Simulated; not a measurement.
Runs of the program on WAu. It takes space group F-43m (No. 216, cubic). Conventional cell: a = 5.496 Å, b = 5.496 Å, c = 5.496 Å, α = 90.00°, β = 90.00°, γ = 90.00°. W (site symmetry -43m) is surrounded by 4 Au at 2.38 Å. Au (site symmetry -43m) is surrounded by 4 W at 2.38 Å. The cell was built by a generator and needn't be a form met in nature.

```tsv
task	level	cell	k mesh	cutoff (eV)	smearing	mesh quality	gap on the mesh (eV)	pressure (GPa)	relaxed volume (Å³/atom)
single point	PBEsol0	as given	4 × 4 × 4	420	fermi-dirac 0.05 eV	coarse	none	-	-
single point	PBE	as given	8 × 8 × 8	420	gaussian 0.022 eV	not flagged	none	32.7	-
single point	PBE	as given	8 × 8 × 8	420	gaussian 0.018 eV	not flagged	none	32.7	-
single point	r2SCANh	as given	4 × 4 × 4	500	fermi-dirac 0.05 eV	coarse	none	-	-
single point	PBE	as given	8 × 8 × 8	420	gaussian 0.026 eV	not flagged	none	32.7	-
relaxation of cell and atoms	PBE0	relaxed	4 × 4 × 4	420	fermi-dirac 0.05 eV	coarse	none	-	23.90
relaxation of cell and atoms	revPBE	relaxed	8 × 8 × 8	420	fermi-dirac 0.05 eV	not flagged	none	0.0	24.95
relaxation of cell and atoms	revPBE+D3(BJ)	relaxed	8 × 8 × 8	420	fermi-dirac 0.05 eV	not flagged	none	0.0	(a)
single point	HF	as given	4 × 4 × 4	420	fermi-dirac 0.05 eV	coarse	none	-	-
relaxation of cell and atoms	PBE+D3(BJ)	relaxed	8 × 8 × 8	420	fermi-dirac 0.05 eV	not flagged	none	0.0	23.94
single point	PBE	as given	8 × 8 × 8	420	gaussian 0.012 eV	not flagged	none	32.7	-
single point	PBE	as given	8 × 8 × 8	420	gaussian 0.017 eV	not flagged	none	32.7	-
```

Alike in all rows: potentials or basis built-in PAW; no spin polarisation.

**Question.** Fill in the values left out.

**Answer.** (a) 23.68.

Caveats: some runs use coarse meshes; the PAW data sets come from PBE, with cores solved anew for the run's functional, which leaves a small shift of forces and pressure (some runs); the pressure on the cell as given is tens of GPa (some runs); the plane-wave basis is chosen anew once the cell has moved, so the energies of steps on either side of that aren't comparable (some runs); the volume moved by over 15 % (some runs); the potentials were made for another functional, which shifts forces and pressure (some runs); pairwise dispersion overbinds metals, which lowers pressure and volume (some runs).

A k mesh can miss the band edges, and the runs leave out spin-orbit coupling on Au, W.

A gap of «none» marks a metal or a gap under the smearing width.

Not every run made on this cell is shown here.

Cost: 12 timed runs behind this (inputs of 2 atoms) needed 1 to 45 s of wall time each (median 7.1 s), on 2 threads of various AMD EPYC and Arm Neoverse processors, plus one NVIDIA H100 GPU for 2 of the runs. Of these: PBE single point (5 runs), 1 to 1.9 s each on 2 threads; PBE+D3(BJ) cell relaxation, 5.6 s on 2 threads; revPBE+D3(BJ) cell relaxation, 9.1 s on 2 threads; HF single point, 20 s on 2 threads; r2SCANh single point, 37 s on 2 threads; PBE0 cell relaxation, 45 s on one NVIDIA H100 GPU, with 2 threads. This isn't a like-for-like benchmark. The hosts were shared, and the program was a development build.
